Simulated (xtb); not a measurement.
**GFN2-xTB (ddCOSMO ethylacetate) run of triplet BCNCl2**

Wanted: a structure relaxation of triplet BCNCl2. 

Program for the calculation: xtb 6.7.1.

3 further runs of the same task are left out: 1 that didn't finish, 2 set aside as unsound or not needed.

### Step 1. Starting point

BCNCl2: 5 atoms, total charge 0, spin state triplet. As SMILES of the parent species, `N#CB(Cl)Cl`. Geometry: optimised at GFN2-xTB. The run starts from this shape.

Bond lengths: N1–C2 1.147 Å, C2–B3 1.530 Å, B3–Cl4 1.712 Å, B3–Cl5 1.712 Å. Angles: N1–C2–B3 180.0°, C2–B3–Cl4 119.3°, C2–B3–Cl5 119.4°, Cl4–B3–Cl5 121.4°.

### Step 2. A geometry optimisation at GFN2-xTB (ddCOSMO ethylacetate)

detailed.inp

```
$scc
   guess=goedecker
$opt
   microcycle=10
   hlow=0.005
$end
```

in.coord

```
$coord angs
     1.4257200    -1.0259000     1.2897600  N
     0.6780200    -0.4914600     0.6042400  C
    -0.3199000     0.2214400    -0.3108100  B
    -1.6793500    -0.6380200    -0.8977000  Cl
    -0.0546800     1.8603200    -0.7268900  Cl
$end
```

The run is started by

```
$ xtb in.coord --cosmo ethylacetate -o lax -c 0 -u 2 -I detailed.inp -P 1 | tee out.txt
```

What it wrote:

```text
* xtb version 6.7.1
   ID    Z sym.   atoms
    1    7 N      1
    2    6 C      2
    3    5 B      3
    4   17 Cl     4, 5

           -------------------------------------------------
          |                Calculation Setup                |
           -------------------------------------------------

          program call               : xtb in.coord --cosmo ethylacetate -o lax -c 0 -u 2 -I detailed.inp -P 1
          coordinate file            : in.coord
          omp threads                :                     1

           -------------------------------------------------
          |                 G F N 2 - x T B                 |
           -------------------------------------------------

      * Hamiltonian:
        H0-scaling (s, p, d)           1.850000    2.230000    2.230000
        zeta-weighting                 0.500000
      * Dispersion:
        s8                             2.700000
        a1                             0.520000
        a2                             5.000000
        s9                             5.000000
      * Repulsion:
        kExp                           1.500000    1.000000
        rExp                           1.000000
      * Coulomb:
        alpha                          2.000000
        third order                    shell-resolved
        anisotropic                    true
        a3                             3.000000
        a5                             4.000000
        cn-shift                       1.200000
        cn-exp                         4.000000
        max-rad                        5.000000

      * Solvation model:               COSMO
        Solvent                        ethylacetate
        Parameter file                 internal GFN2-xTB/ALPB+COSMO
        Dielectric constant                6.0200E+00
        Reference state                gsolv [1 M gas/solution]
        Free energy shift                  0.0000E+00 Eh       0.0000E+00 kcal/mol
        Temperature                        2.9815E+02 K
        Density                            8.8300E-01 kg/L
        Solvent mass                       7.2106E+01 g/mol
        vdW Radii scaling                  1.0000E+00
        Surface tension                    1.0000E-05 Eh       1.5569E+01 dyn/cm
        Grid points                               230 per atom

          ...................................................
          :                      SETUP                      :
          :.................................................:
          :  # basis functions                  32          :
          :  # atomic orbitals                  30          :
          :  # shells                           12          :
          :  # electrons                        26          :
          :  max. iterations                   250          :
          :  Hamiltonian                  GFN2-xTB          :
          :  restarted?                      false          :
          :  GBSA solvation                   true          :
          :  PC potential                    false          :
          :  electronic temp.          300.0000000     K    :
          :  accuracy                    1.0000000          :
          :  -> integral cutoff          0.2500000E+02      :
          :  -> integral neglect         0.1000000E-07      :
          :  -> SCF convergence          0.1000000E-05 Eh   :
          :  -> wf. convergence          0.1000000E-03 e    :
          :  Broyden damping             0.4000000          :
          :  net charge                          0          :
          :  unpaired electrons                  2          :
          ...................................................

 iter      E             dE          RMSdq      gap      omega  full diag
   1    -15.3547750 -0.153548E+02  0.968E+00    1.67       0.0  T
   2    -15.3858097 -0.310347E-01  0.686E+00    2.21       1.0  T
   3    -15.4089857 -0.231759E-01  0.388E+00    1.79       1.0  T
[... 11 lines of this table left out ...]
  15    -15.4357477 -0.361209E-06  0.232E-04    1.73     192.4  T

   *** convergence criteria satisfied after 15 iterations ***

         #    Occupation            Energy/Eh            Energy/eV
      -------------------------------------------------------------
         1        2.0000           -1.0731265             -29.2013
       ...           ...                  ...                  ...
         8        2.0000           -0.4912476             -13.3675
         9        2.0000           -0.4816539             -13.1065
        10        2.0000           -0.4769326             -12.9780
[... 8 lines of this table left out ...]
        19                         -0.0196024              -0.5334
       ...                                ...                  ...
        30                          1.0751427              29.2561
      -------------------------------------------------------------
                  HL-Gap            0.0634411 Eh            1.7263 eV
             Fermi-level           -0.3575540 Eh           -9.7295 eV

 transition dipole moment (au) for excitation:          13          14
     X       Y       Z
  -0.0022   0.0012   0.0033  total (au/Debye):    0.004   0.011
 dE (eV)             :    3.636
 oscillator strength :  0.21639E-05

[... 12 lines left out ...]
         :: total energy             -15.303423277089 Eh    ::
[... 45 lines left out ...]
          :   energy convergence         0.2000000E-04 Eh   :
          :   grad. convergence          0.2500000E-02 Eh/α :
[... 26 lines left out ...]
 * total energy  :   -15.3034231 Eh     change        0.1540291E-06 Eh
[... 16 lines left out ...]
 * total energy  :   -15.3081771 Eh     change       -0.4753989E-02 Eh
[... 16 lines left out ...]
 * total energy  :   -15.3090259 Eh     change       -0.8487522E-03 Eh
[... 16 lines left out ...]
 * total energy  :   -15.3091016 Eh     change       -0.7577749E-04 Eh
[... 16 lines left out ...]
 * total energy  :   -15.3091536 Eh     change       -0.5191342E-04 Eh
[... 16 lines left out ...]
 * total energy  :   -15.3091803 Eh     change       -0.2669564E-04 Eh
[... 18 lines left out ...]
 * total energy  :   -15.3091848 Eh     change       -0.4585409E-05 Eh
[... 4 lines left out ...]
   *** GEOMETRY OPTIMIZATION CONVERGED AFTER 7 ITERATIONS ***
[... 2 lines left out ...]
 total energy gain   :        -0.0057616 Eh       -3.6154 kcal/mol
[... 15 lines left out ...]
 final structure:
[... 26 lines left out ...]
          |                Final Singlepoint                |
[... 18 lines left out ...]
          :  -> SCF convergence          0.1000000E-05 Eh   :
          :  -> wf. convergence          0.1000000E-03 e    :
[... 10 lines left out ...]
   *** convergence criteria satisfied after 3 iterations ***
[... 16 lines left out ...]
 transition dipole moment (au) for excitation:          13          14
     X       Y       Z
   0.0032  -0.0018  -0.0033  total (au/Debye):    0.005   0.013
 dE (eV)             :    3.341
 oscillator strength :  0.28454E-05

 SCC (total)                   0 d,  0 h,  0 min,  0.017 sec
 SCC setup                      ...        0 min,  0.000 sec (  1.717%)
 Dispersion                     ...        0 min,  0.000 sec (  0.100%)
 classical contributions        ...        0 min,  0.000 sec (  0.039%)
 integral evaluation            ...        0 min,  0.001 sec (  5.465%)
 iterations                     ...        0 min,  0.008 sec ( 45.661%)
 molecular gradient             ...        0 min,  0.004 sec ( 21.329%)
 printout                       ...        0 min,  0.004 sec ( 25.592%)

         :::::::::::::::::::::::::::::::::::::::::::::::::::::
         ::                     SUMMARY                     ::
         :::::::::::::::::::::::::::::::::::::::::::::::::::::
         :: total energy             -15.309184437639 Eh    ::
         :: total w/o Gsasa/hb       -15.287575391791 Eh    ::
         :: gradient norm              0.000606229709 Eh/a0 ::
         :: HOMO-LUMO gap              1.802167925729 eV    ::
         ::.................................................::
         :: SCC energy               -15.430529502621 Eh    ::
         :: -> isotropic ES            0.037796697008 Eh    ::
         :: -> anisotropic ES          0.002445701536 Eh    ::
         :: -> anisotropic XC          0.007773929447 Eh    ::
         :: -> dispersion             -0.003678718640 Eh    ::
         :: -> Gsolv                  -0.023493313096 Eh    ::
         ::    -> Gelec               -0.001884267249 Eh    ::
         ::    -> Gsasa               -0.021609045848 Eh    ::
         ::    -> Ghb                  0.000000000000 Eh    ::
         ::    -> Gshift               0.000000000000 Eh    ::
         :: repulsion energy           0.121345064983 Eh    ::
         :: add. restraining           0.000000000000 Eh    ::
         :: total charge               0.000000000083 e     ::
         :::::::::::::::::::::::::::::::::::::::::::::::::::::

           -------------------------------------------------
          |                Property Printout                |
           -------------------------------------------------

    * Orbital Energies and Occupations

         #    Occupation            Energy/Eh            Energy/eV
      -------------------------------------------------------------
         1        2.0000           -1.0722932             -29.1786
         2        2.0000           -1.0716510             -29.1611
         3        2.0000           -0.6620280             -18.0147
[... 21 lines of this table left out ...]
        25                         -0.0097678              -0.2658
       ...                                ...                  ...
        30                          1.0200412              27.7567
      -------------------------------------------------------------
                  HL-Gap            0.0662285 Eh            1.8022 eV
             Fermi-level           -0.3637858 Eh           -9.8991 eV

     #   Z          covCN         q      C6AA      α(0)
     1   7 N        0.911    -0.184    24.999     7.231
     2   6 C        1.856     0.045    29.988     8.846
     3   5 B        2.550     0.310    17.837     7.253
     4  17 Cl       0.863    -0.086   101.775    15.433
     5  17 Cl       0.863    -0.085   101.762    15.432

 Mol. C6AA /au·bohr⁶  :       1213.510270
 Mol. C8AA /au·bohr⁸  :      43973.213314
 Mol. α(0) /au        :         54.196032

Wiberg/Mayer (AO) data.
largest (>0.10) Wiberg bond orders for each atom

 ---------------------------------------------------------------------------
     #   Z sym  total        # sym  WBO       # sym  WBO       # sym  WBO
 ---------------------------------------------------------------------------
     1   7 N    3.121 --     2 C    2.580     4 Cl   0.182     5 Cl   0.182
                             3 B    0.176
     2   6 C    3.884 --     1 N    2.580     3 B    1.165
     3   5 B    3.280 --     2 C    1.165     5 Cl   0.970     4 Cl   0.970
                             1 N    0.176
     4  17 Cl   1.363 --     3 B    0.970     1 N    0.182     5 Cl   0.141
     5  17 Cl   1.363 --     3 B    0.970     1 N    0.182     4 Cl   0.141
 ---------------------------------------------------------------------------

Topologies differ in total number of bonds
Writing topology from bond orders to xtbtopo.mol

molecular dipole:
                 x           y           z       tot (Debye)
 q only:       -0.347       0.251      -0.320
   full:       -0.631       0.454      -0.581       2.467
molecular quadrupole (traceless):
                xx          xy          yy          xz          yz          zz
 q only:       -0.408       0.644      -0.225      -2.196       1.391       0.633
  q+dip:       -0.371       0.510      -0.291      -2.006       1.259       0.663
   full:       -0.567       1.468       0.264      -2.644       1.797       0.303

           -------------------------------------------------
          |                Geometry Summary                 |
           -------------------------------------------------

      molecular mass/u    :      107.7343423
   center of mass at/Å    :       -0.3302439       0.2278729      -0.3199496
  moments of inertia/u·Å² :        0.1687414E+03   0.1751340E+03   0.3438753E+03
rotational constants/cm⁻¹ :        0.9990217E-01   0.9625561E-01   0.4902252E-01

 * 4 selected distances

     #   Z          #   Z                                           value/Å
     1   7 N        2   6 C                                       1.1697767 (min)
     2   6 C        3   5 B                                       1.4676892
     3   5 B        4  17 Cl                                      1.7641730 (max)
     3   5 B        5  17 Cl                                      1.7636567

 * 3 distinct bonds (by element types)

   Z      Z             #   av. dist./Å        max./Å        min./Å
   5 B    6 C           1     1.4676892     1.4676892     1.4676892
   6 C    7 N           1     1.1697767     1.1697767     1.1697767
   5 B   17 Cl          2     1.7639149     1.7641730     1.7636567

optimized geometry written to: xtbopt.coord

           -------------------------------------------------
          | TOTAL ENERGY              -15.309184437639 Eh   |
          | GRADIENT NORM               0.000606229709 Eh/α |
          | HOMO-LUMO GAP               1.802167925729 eV   |
           -------------------------------------------------

------------------------------------------------------------------------
------------------------------------------------------------------------
 total:
 * wall-time:     0 d,  0 h,  0 min,  0.397 sec
 *  cpu-time:     0 d,  0 h,  0 min,  0.396 sec
 * ratio c/w:     0.997 speedup
 SCF:
 * wall-time:     0 d,  0 h,  0 min,  0.095 sec
 *  cpu-time:     0 d,  0 h,  0 min,  0.095 sec
 * ratio c/w:     1.000 speedup
 ANC optimizer:
 * wall-time:     0 d,  0 h,  0 min,  0.288 sec
 *  cpu-time:     0 d,  0 h,  0 min,  0.287 sec
 * ratio c/w:     0.996 speedup
```

Standard error:

```text
normal termination of xtb
```

Wall time 0.44 s (1 thread of Intel Xeon Platinum 8259CL at 2.50GHz (Skylake/Cascade Lake), shared host).

The path in brief:

| step | energy from the first frame kept (eV) |
| --- | --- |
| 0 | 0.0000 |
| 1 | -0.1294 |
| 2 | -0.1525 |
| 3 | -0.1545 |
| 4 | -0.1559 |
| 5 | -0.1567 |
| 6 | -0.1568 |

After the run. Bond lengths: N1–C2 1.170 Å, C2–B3 1.468 Å, B3–Cl4 1.764 Å, B3–Cl5 1.764 Å. Angles: N1–C2–B3 179.6°, C2–B3–Cl4 117.0°, C2–B3–Cl5 117.0°, Cl4–B3–Cl5 126.0°.

### Step 3. What came out

At GFN2-xTB (ddCOSMO ethylacetate):

| quantity | value |
| --- | --- |
| total energy at the end | -15.30918 Eh |
| dipole moment | 2.47 D |
| HOMO energy (partly filled) | -8.57 eV |
| LUMO energy | -6.77 eV |
| dispersion energy | -9.66 kJ/mol |
| solvent term in the energy | -61.7 kJ/mol |
| mean polarisability (D4 model) | 54.2 bohr³ |

**Reading.** At the final geometry: Bond lengths: N1–C2 1.170 Å, C2–B3 1.468 Å, B3–Cl4 1.764 Å, B3–Cl5 1.764 Å. Angles: N1–C2–B3 179.6°, C2–B3–Cl4 117.0°, C2–B3–Cl5 117.0°, Cl4–B3–Cl5 126.0°. The optimisation took 7 steps and changed the energy by -0.157 eV. Mulliken charges run from -0.18 on N1 to +0.31 on B3.
